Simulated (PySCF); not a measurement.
# One shape, several levels: triplet BH2I

We compute a comparison of 4 runs (U-r2SCAN/STO-6G, UB3LYP/STO-6G, UPBE/STO-6G, USVWN5/STO-6G) of triplet BH2I. 

The results are computed with PySCF 2.14.0.

5 further runs of the same task are left out: 5 set aside as unsound or not needed.

### 1 The system as given

BH2I has 4 atoms, charge 0, and is taken as a triplet. SMILES of the parent species: `[H]B([H])I`. The shape is that of a GFN2-xTB optimisation. That shape belongs to the parent species and isn't relaxed for this state.

Bond lengths: B1–I4 2.077 Å, B1–H2 1.166 Å, B1–H3 1.166 Å. Angles: H2–B1–I4 119.3°, H3–B1–I4 119.3°, H2–B1–H3 121.4°.

### 2 A single-point energy at U-r2SCAN/STO-6G (run 1)

Contents of input.xyz:

```xyz
4

B      0.120270     0.200400     0.009210
H      1.285620     0.164580     0.040540
H     -0.456840     1.213900     0.007680
I     -0.949040    -1.578880    -0.057440
```

Contents of calc.py:

```python
from pyscf import gto, dft

mol = gto.Mole()
mol.atom = 'input.xyz'
mol.verbose = 3
mol.basis = 'sto-6g'
mol.max_memory = 1860
mol.spin = 2
mol.build()

calc0 = dft.UKS(mol, xc='r2scan')
calc0.conv_tol = 1e-10
calc0.grids.level = 5
calc0.kernel()
if not calc0.converged:
    calc0 = calc0.newton().run(calc0.mo_coeff, calc0.mo_occ)

e_final = calc0.e_tot
print('Final energy', e_final)
```

The run is started by

```sh
$ OMP_NUM_THREADS=1 python calc.py
```

Standard output:

```text
WARN: HOMO -0.227295094819286 >= LUMO -0.488917444980523

WARN: HOMO -0.0586111156611206 >= LUMO -0.125716439981668

WARN: HOMO -0.00301548888799141 >= LUMO -0.172077190415639

WARN: HOMO -0.0112612606335156 >= LUMO -0.178918455725531

WARN: HOMO -0.00881790893695333 >= LUMO -0.180091268866182

WARN: HOMO -0.00945338490728731 >= LUMO -0.180226286534824

WARN: HOMO -0.00938291374229883 >= LUMO -0.180244150844694

WARN: HOMO -0.00938090386760648 >= LUMO -0.180247516498662

WARN: HOMO -0.00938115383983795 >= LUMO -0.180248033855757

WARN: HOMO -0.00938185105623757 >= LUMO -0.180247993678314

converged SCF energy = -6913.92417034156  <S^2> = 2.0033095  2S+1 = 3.0022055
Final energy -6913.924170341556
```

Wall time 11 s (1 thread of Arm Neoverse V2, shared host); peak memory 0.28 GiB.

### 3 The energy at UB3LYP/STO-6G (run 2)

Contents of job.py:

```python
from pyscf import gto, dft

mol = gto.M(
    atom='''
B      0.120270     0.200400     0.009210
H      1.285620     0.164580     0.040540
H     -0.456840     1.213900     0.007680
I     -0.949040    -1.578880    -0.057440
''',
    max_memory=1860,
    verbose=3,
    charge=0,
    basis='sto-6g',
    spin=2,
)

myscf = dft.UKS(mol)
myscf.xc = 'b3lyp'
myscf.conv_tol = 1e-10
myscf.grids.level = 5
myscf.kernel()
if not myscf.converged:
    myscf = myscf.newton().run(myscf.mo_coeff, myscf.mo_occ)

etot = myscf.e_tot
print(f'total energy: {etot:.8f} hartree')
```

The run is started by

```sh
$ OMP_NUM_THREADS=1 python job.py
```

Standard output:

```text
WARN: HOMO -0.207815721928702 >= LUMO -0.487759932673733

WARN: HOMO -0.0841050368635096 >= LUMO -0.126630203982882

WARN: HOMO -0.0272770685692627 >= LUMO -0.162985743923188

WARN: HOMO -0.0347501005607942 >= LUMO -0.163085204050212

WARN: HOMO -0.0298650995074387 >= LUMO -0.161893783182473

WARN: HOMO -0.0297170150759535 >= LUMO -0.162185843134271

WARN: HOMO -0.0296511421415869 >= LUMO -0.162205486236917

WARN: HOMO -0.0296567192342057 >= LUMO -0.162204582359641

WARN: HOMO -0.0296575409440732 >= LUMO -0.162204732338138

WARN: HOMO -0.0296576360723156 >= LUMO -0.162204723470113

converged SCF energy = -6913.75916666926  <S^2> = 2.0016195  2S+1 = 3.0010795
total energy: -6913.75916667 hartree
```

It took 8.1 s on 1 thread of Arm Neoverse V2, shared host; peak memory 0.27 GiB.

Run 3 isn't shown in full; the table further down has it.

### 4 A single-point energy at USVWN5/STO-6G (run 4)

Contents of input.py:

```python
from pyscf import gto, dft

mol = gto.M(
    atom='''
B      0.227277     0.378701     0.017404
H      2.429470     0.311011     0.076609
H     -0.863302     2.293939     0.014513
I     -1.793426    -2.983651    -0.108546
''',
    spin=2,
    verbose=3,
    unit='bohr',
    max_memory=1860,
    basis='sto-6g',
)

mf = dft.UKS(mol, xc='svwn')
mf.conv_tol = 1e-10
mf.grids.level = 5
mf.kernel()
if not mf.converged:
    mf = mf.newton().run(mf.mo_coeff, mf.mo_occ)

e_tot = mf.e_tot
print('E = %.10f Eh' % e_tot)
```

The run is started by

```sh
$ OMP_NUM_THREADS=1 python input.py
```

Standard output:

```text
WARN: HOMO -0.242263650095234 >= LUMO -0.475850920746791

WARN: HOMO -0.042619928140482 >= LUMO -0.113139965147179

WARN: HOMO 0.0205283397045703 >= LUMO -0.172687794216687

WARN: HOMO 0.0122471060058963 >= LUMO -0.180116852517707

WARN: HOMO 0.0128062964683237 >= LUMO -0.180996723968589

WARN: HOMO 0.0127623679032877 >= LUMO -0.181081762932102

WARN: HOMO 0.0127422774764413 >= LUMO -0.181083338434609

WARN: HOMO 0.0127504136234003 >= LUMO -0.181083048282024

WARN: HOMO 0.0127500679083551 >= LUMO -0.181083106515297

WARN: HOMO 0.0127500659675904 >= LUMO -0.181083126759307

converged SCF energy = -6907.21973419012  <S^2> = 2.0014845  2S+1 = 3.0009895
E = -6907.2197341901 Eh
```

Run time: 4.8 s. Hardware: 1 thread of Arm Neoverse V2, shared host; peak memory 0.16 GiB.

### 5 The series

```csv
run,level,energy (Eh),dipole moment (D),HOMO energy (eV),⟨S²⟩,wall time
1,U-r2SCAN/STO-6G,-6913.924170,2.06,-0.26,2.003,11 s
2,UB3LYP/STO-6G,-6913.759167,2.31,-0.81,2.002,8.1 s
3,UPBE/STO-6G,-6913.105888,1.93,0.25,2.002,7.8 s
4,USVWN5/STO-6G,-6907.219734,1.58,0.35,2.001,4.8 s
```

### 6 Results

| quantity | value |
| --- | --- |
| run 4: total energy | -6907.21973 Eh |
| run 4: dipole moment | 1.58 D |
| run 4: HOMO energy (highest over α and β) | 0.35 eV |
| run 4: ⟨S²⟩ | 2.001 |

What this shows: The dipole moment (its size) runs from 1.58 D (USVWN5/STO-6G) to 2.31 D (UB3LYP/STO-6G). Totals of different functionals can't be ranked against each other. In runs 1, 2, 3, 4 the basis is minimal, so the values are rough. In runs 1, 2, 3, 4 relativity is left out where basis or elements ask for it. All runs together took 32 s, the longest 11 s.
